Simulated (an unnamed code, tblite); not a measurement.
## A script for YCuS2 (GFN2-xTB)

These are simulated results from tblite 0.8.0, not measurements. The cell was built from a prototype and was relaxed with r2SCAN in plane waves (unnamed code). It may be hypothetical. All runs are without spin polarisation.

The symmetry is Pmmn (No. 59, orthorhombic); a = 3.949 Å, b = 5.272 Å, c = 8.117 Å in the conventional setting, 21.12 Å³ an atom. Around Cu lie 2 S at 2.25 Å; around S lie 2 Cu at 2.25 Å and 2 Y at 2.76 Å; around Y lie 6 S at 2.67–2.76 Å; around S lie 4 Y at 2.67–2.75 Å.

tblite solves periodic systems at the zone centre alone, so the script builds a cluster of 3×2×1 conventional cells (48 atoms), which folds in a coarse mesh of k points.

run.py reads:

```python
import json
from ase import Atoms
from ase.build import make_supercell
from ase.units import Bohr, GPa, Hartree
from tblite.interface import Calculator

atoms = Atoms(['Cu', 'S', 'Cu', 'S', 'Y', 'S', 'Y', 'S'],
              cell=[[3.94866226, 0.0, 0.0], [0.0, 5.271616, 0.0], [0.0, 0.0, 8.11744311]],
              scaled_positions=[[0.0, 0.0, 0.983565104], [0.0, 0.5, 0.883194528], [0.5, 0.5, 0.016434896], [0.5, 0.0, 0.116805472], [0.0, 0.0, 0.353921645], [0.0, 0.5, 0.409415455], [0.5, 0.5, 0.646078355], [0.5, 0.0, 0.590584545]],
              pbc=True)
cluster = make_supercell(atoms, [[3, 0, 0], [0, 2, 0], [0, 0, 1]])
calc = Calculator('GFN2-xTB', cluster.numbers, cluster.positions / Bohr, lattice=cluster.cell[:] / Bohr, periodic=cluster.pbc)
calc.set('temperature', 0.02 / Hartree)
calc.set('max-iter', 150)
res = calc.singlepoint()
levels = res.get('orbital-energies') * Hartree
nv = round(res.get('orbital-occupations').sum() / 2)
cells = len(cluster) // len(atoms)
out = {'energy_per_cell': res.get('energy') * Hartree / cells, 'homo': levels[nv - 1], 'lumo': levels[nv],
       'stress': (-res.get('virial') * Hartree / cluster.get_volume() / GPa).tolist(), 'charges': res.get('charges')[:len(atoms)].tolist(), 'electrons': 2 * nv / cells}
json.dump(out, open('results.json', 'w'))
for key, value in out.items():
    print(key, value)
```

Command: `python run.py`.

The log:

```
------------------------------------------------------------
  cycle        total energy    energy error   density error
------------------------------------------------------------
      1     -139.8999495247  -1.4014913E+02   4.4891859E-01
      2      288.4954107798   4.2839536E+02   1.9020121E+00
      3     -141.5253779330  -4.3002079E+02   3.2397224E-01
      4     -141.0028712501   5.2250668E-01   1.4590080E-01
      5     -141.4332513767  -4.3038013E-01   1.2937593E-01
      6     -141.4592920555  -2.6040679E-02   1.1939313E-01
      7     -141.5656634609  -1.0637141E-01   1.0137894E-01
      8     -141.6852170310  -1.1955357E-01   8.8963411E-02
      9     -141.6969405980  -1.1723567E-02   8.7906800E-02
     10     -141.7781120787  -8.1171481E-02   7.8582247E-02
     11     -141.8523436241  -7.4231545E-02   7.0131365E-02
     12     -141.8891650927  -3.6821469E-02   6.5778187E-02
     13     -141.9966795377  -1.0751445E-01   5.1794832E-02
     14     -142.0242840927  -2.7604555E-02   4.7432168E-02
     15     -142.0918655320  -6.7581439E-02   3.4821092E-02
     16     -142.1334255090  -4.1559977E-02   2.5135929E-02
     17     -142.1772949143  -4.3869405E-02   7.8917679E-03
     18     -142.1754227650   1.8721492E-03   9.3756817E-03
     19     -142.1739662529   1.4565121E-03   1.0780580E-02
     20     -142.1739999807  -3.3727833E-05   8.8616632E-03
     21     -142.1702790611   3.7209196E-03   1.0795915E-02
     22     -142.1738565212  -3.5774600E-03   8.8663543E-03
     23     -142.1767221286  -2.8656075E-03   6.8759775E-03
     24     -142.1776677986  -9.4566998E-04   5.9042705E-03
     25     -142.1790326022  -1.3648036E-03   4.4162510E-03
     26     -142.1803649664  -1.3323642E-03   2.0646009E-03
     27     -142.1805861383  -2.2117194E-04   1.1471247E-03
     28     -142.1805832660   2.8722689E-06   1.1704538E-03
     29     -142.1806835490  -1.0028292E-04   5.8961572E-04
     30     -142.1806851452  -1.5962399E-06   3.6458694E-04
     31     -142.1806883437  -3.1985159E-06   2.8926446E-04
     32     -142.1806878683   4.7540004E-07   2.4986448E-04
     33     -142.1806878227   4.5631708E-08   2.1550067E-04
     34     -142.1806857358   2.0869158E-06   5.3949809E-04
     35     -142.1806879427  -2.2069370E-06   3.5094853E-04
     36     -142.1806886448  -7.0207565E-07   2.0928843E-04
     37     -142.1806883730   2.7178291E-07   2.0979570E-04
     38     -142.1806891658  -7.9276361E-07   1.2196617E-04
     39     -142.1806891595   6.2170500E-09   6.9689836E-05
     40     -142.1806891998  -4.0268191E-08   5.2616743E-05
     41     -142.1806892619  -6.2040129E-08   4.3368754E-05
     42     -142.1806893225  -6.0667531E-08   3.3780798E-05
     43     -142.1806892703   5.2269542E-08   4.1707003E-05
     44     -142.1806892840  -1.3716004E-08   3.9675917E-05
     45     -142.1806893028  -1.8838790E-08   3.6939157E-05
     46     -142.1806893359  -3.3046291E-08   3.1454733E-05
     47     -142.1806892819   5.3937043E-08   4.0224281E-05
     48     -142.1806893302  -4.8308891E-08   3.2515714E-05
     49     -142.1806893933  -6.3075021E-08   1.8283121E-05
------------------------------------------------------------

energy_per_cell -644.822270715304
homo -9.551743749487665
lumo -8.977811415143018
stress [[5.473319235301432, -2.24271416377182e-07, -8.186720086457916e-07], [-2.2427141643964526e-07, 0.022841089963019947, -2.746936249397139e-07], [-8.186720084689609e-07, -2.746936248316695e-07, -0.18170084668725964]]
charges [0.4952465644711507, -0.5128656668232412, 0.4952484285485869, -0.5128666378556673, 0.5661170469858096, -0.548498748618075, 0.5661157577009306, -0.5484975479573816]
electrons 52.0
```

The cycle table is in hartree for the whole cluster, and the lines after it are in eV (the energy for one cell). The printed stress is in GPa and positive in compression, and the pressure is its mean diagonal.

GFN2-xTB gives a gap of 0.57 eV. On the same cell, plane-wave PBE (unnamed code, 6×6×4 k points and the special points) gives a gap of 1.16 eV and r2SCAN a gap of 1.39 eV; on shared hosts these took about 31 and 58 core-seconds on the 8-atom cell. Semilocal gaps usually lie below measured ones. xTB was fitted to molecules, so gaps, charges and pressures of solids can be far off, and the gap also depends on the size of the cluster.

The same script was run on cells scaled at fixed shape and fractional coordinates:

```
volume (Å³/atom)  energy (meV/atom)  pressure (GPa, positive in compression)  gap (eV)
           18.59               60.4                                     5.81      0.66
           19.85               22.2                                     3.76      0.61
           21.12                0.0                                     1.77      0.57
           22.39               -5.9                                    -0.11      0.27
           23.66                1.9                                    -1.66      0.07
```

A Birch-Murnaghan fit puts the minimum at 22.29 Å³/atom, 5.5 % above the given cell, with a bulk modulus of 32 GPa at fixed shape.

xTB was fitted mostly to molecules, and a small cluster samples few k points, so gaps, pressures and kinks along a curve can be far from a solid's.

The runs are scalar-relativistic, without spin-orbit coupling.
